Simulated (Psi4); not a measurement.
# CHBrF (SMILES F[CH]Br): UM06-L/def2-QZVPPD (density fitting, sweep point 7)

What is the energy change on altering one bond length of CHBrF at UM06-L/def2-QZVPPD (density fitting, sweep point 7)? 

Program for the calculation: Psi4 1.11.

2 further runs of the same task are left out: 1 that didn't finish, 1 set aside as unsound or not needed.

## Step 1: Starting point

CHBrF has 4 atoms, charge 0, and is taken as a doublet. SMILES: `F[CH]Br`. Geometry: relaxed at PBE0-D4/def2-TZVP.

Bond lengths: F1–C2 1.322 Å, C2–Br3 1.863 Å, C2–H4 1.086 Å. Angles: F1–C2–Br3 115.3°, F1–C2–H4 114.5°, Br3–C2–H4 116.6°.

## Step 2: The energy at UM06-L/def2-QZVPPD (density fitting, sweep point 7)

calc.inp

```
memory 1600 MB

molecule system {
  0 2
  F     -0.273300    -1.047600     0.789100
  C      0.224500    -0.188500    -0.084400
  Br    -1.030200     0.869300    -0.965500
  H      1.134400     0.306500     0.240500
  units angstrom
  symmetry c1
}

set {
  basis def2-QZVPPD
  reference uks
  puream true
  scf_type df
  dft_radial_points 99
  dft_spherical_points 590
  maxiter 150
}

energy('m06-l')
```

The run is started by

```
$ psi4 -i calc.inp -o calc.out -n 1
```

calc.out:

```text
[...]
  Running in c1 symmetry.
[...]
  Nuclear repulsion =  155.414723972861935
[...]
  Multiplicity = 2
[...]
  Nalpha       = 26
  Nbeta        = 25
[...]
    Number of basis functions: 260
[...]
   @DF-UKS iter   1: -2712.14426946437015   -1.22543e+00   8.49922e-03 DIIS/ADIIS
[...]
   @DF-UKS iter  10: -2712.63111384275635   -1.38089e-07   5.34537e-07 DIIS
[...]
   @S^2 Observed:                7.556580900E-01
[...]
    Orbital Energies [Eh]
    ---------------------
    Alpha Occupied:
       1A   -482.134205     2A    -62.387659     3A    -56.093304
       4A    -56.090020     5A    -56.089426     6A    -24.543177
       7A    -10.183738     8A     -8.713241     9A     -6.485541
      10A     -6.474233    11A     -6.472889    12A     -2.557385
      13A     -2.554967    14A     -2.554043    15A     -2.545517
      16A     -2.545483    17A     -1.240268    18A     -0.789418
      19A     -0.636521    20A     -0.510977    21A     -0.467568
      22A     -0.456336    23A     -0.352400    24A     -0.309833
      25A     -0.286136    26A     -0.190824
    Alpha Virtual:
[...]
  @DF-UKS Final Energy: -2712.63111384275635
   => Energetics <=
    Nuclear Repulsion Energy =            155.4147239728619354
    One-Electron Energy =               -4083.0692396397889752
    Two-Electron Energy =                1322.5388372601346418
    DFT Exchange-Correlation Energy =    -107.5154354359637239
    Empirical Dispersion Energy =           0.0000000000000000
    VV10 Nonlocal Energy =                  0.0000000000000000
    Total Energy =                      -2712.6311138427563492
[...]
 Multipole Moments:
 ------------------------------------------------------------------------------------
     Multipole            Electronic (a.u.)      Nuclear  (a.u.)        Total (a.u.)
 ------------------------------------------------------------------------------------
 L = 1.  Multiply by 2.5417464519 to convert [e a0] to [Debye]
 Dipole X            :         -3.4251465            3.7188110            0.2936645
 Dipole Y            :          2.7265732           -2.4958808            0.2306924
 Dipole Z            :         -2.8673512            2.9056500            0.0382988
 Magnitude           :                                                    0.3753993
[...]
```

It took 2.5 min on 1 thread of Intel Xeon Platinum 8259CL at 2.50GHz (Skylake/Cascade Lake), shared host; peak memory 1.3 GiB.

## Step 3: The distorted shape at the same level

calc.in

```
memory 1600 MB

molecule geom {
  0 2
  F     -0.671540    -1.734880     1.487900
  C      0.224500    -0.188500    -0.084400
  Br    -1.030200     0.869300    -0.965500
  H      1.134400     0.306500     0.240500
  symmetry c1
}

set {
  basis                def2-QZVPPD
  reference            uks
  puream               true
  scf_type             df
  dft_radial_points    99
  dft_spherical_points 590
  maxiter              150
}

energy('m06-l')
```

The run is started by

```
$ psi4 calc.in calc.out -n 1
```

calc.out:

```text
[...]
  Running in c1 symmetry.
[...]
  Nuclear repulsion =  129.824651236950416
[...]
  Multiplicity = 2
[...]
  Nalpha       = 26
  Nbeta        = 25
[...]
    Number of basis functions: 260
[...]
   @DF-UKS iter   1: -2711.84899326255481   -1.39371e+00   8.49284e-03 ADIIS/DIIS
[...]
   @DF-UKS iter  22: -2712.49026759673325   -8.58977e-08   3.90793e-07 DIIS
[...]
   @S^2 Observed:                8.187964861E-01
[...]
    Orbital Energies [Eh]
    ---------------------
    Alpha Occupied:
       1A   -482.203624     2A    -62.456140     3A    -56.161789
       4A    -56.158837     5A    -56.158012     6A    -24.411788
       7A    -10.232546     8A     -8.780576     9A     -6.552174
      10A     -6.542798    11A     -6.539768    12A     -2.624348
      13A     -2.622605    14A     -2.620472    15A     -2.613453
      16A     -2.613304    17A     -1.008580    18A     -0.846659
      19A     -0.660968    20A     -0.465909    21A     -0.378509
      22A     -0.370961    23A     -0.303516    24A     -0.263106
      25A     -0.262598    26A     -0.259626
    Alpha Virtual:
[...]
  @DF-UKS Final Energy: -2712.49026759673325
   => Energetics <=
    Nuclear Repulsion Energy =            129.8246512369504160
    One-Electron Energy =               -4030.8770782889005204
    Two-Electron Energy =                1295.8616946202341751
    DFT Exchange-Correlation Energy =    -107.2995351650175024
    Empirical Dispersion Energy =           0.0000000000000000
    VV10 Nonlocal Energy =                  0.0000000000000000
    Total Energy =                      -2712.4902675967332470
[...]
 Multipole Moments:
 ------------------------------------------------------------------------------------
     Multipole            Electronic (a.u.)      Nuclear  (a.u.)        Total (a.u.)
 ------------------------------------------------------------------------------------
 L = 1.  Multiply by 2.5417464519 to convert [e a0] to [Debye]
 Dipole X            :         -3.0736876            3.5193304            0.4456428
 Dipole Y            :          4.5805248           -2.8401432            1.7403816
 Dipole Z            :         -4.6332867            3.2556828           -1.3776039
 Magnitude           :                                                    2.2639166
[...]
```

Wall time 4.7 min (1 thread of Intel Xeon Platinum 8259CL at 2.50GHz (Skylake/Cascade Lake), shared host); peak memory 1.2 GiB.

## Step 4: Results

At UM06-L/def2-QZVPPD (density fitting, sweep point 7):

| quantity | value |
| --- | --- |
| first shape: total energy | -2712.63111 Eh |
| first shape: dipole moment | 0.95 D |
| first shape: HOMO energy (highest over α and β) | -5.19 eV |
| first shape: LUMO energy (lowest over α and β) | -2.80 eV |
| first shape: ⟨S²⟩ | 0.756 |
| distorted shape: total energy | -2712.49027 Eh |
| distorted shape: dipole moment | 5.75 D |
| distorted shape: HOMO energy (highest over α and β) | -7.06 eV |
| distorted shape: LUMO energy (lowest over α and β) | -5.57 eV |
| distorted shape: ⟨S²⟩ | 0.819 |
| energy change with the F1–C2 bond stretched from 1.322 to 2.380 Å | 3.833 eV |

With the F1–C2 bond stretched from 1.322 to 2.380 Å the energy rises by 3.83 eV (88 kcal/mol). The first shape isn't relaxed at this level, so the change isn't measured from a minimum.
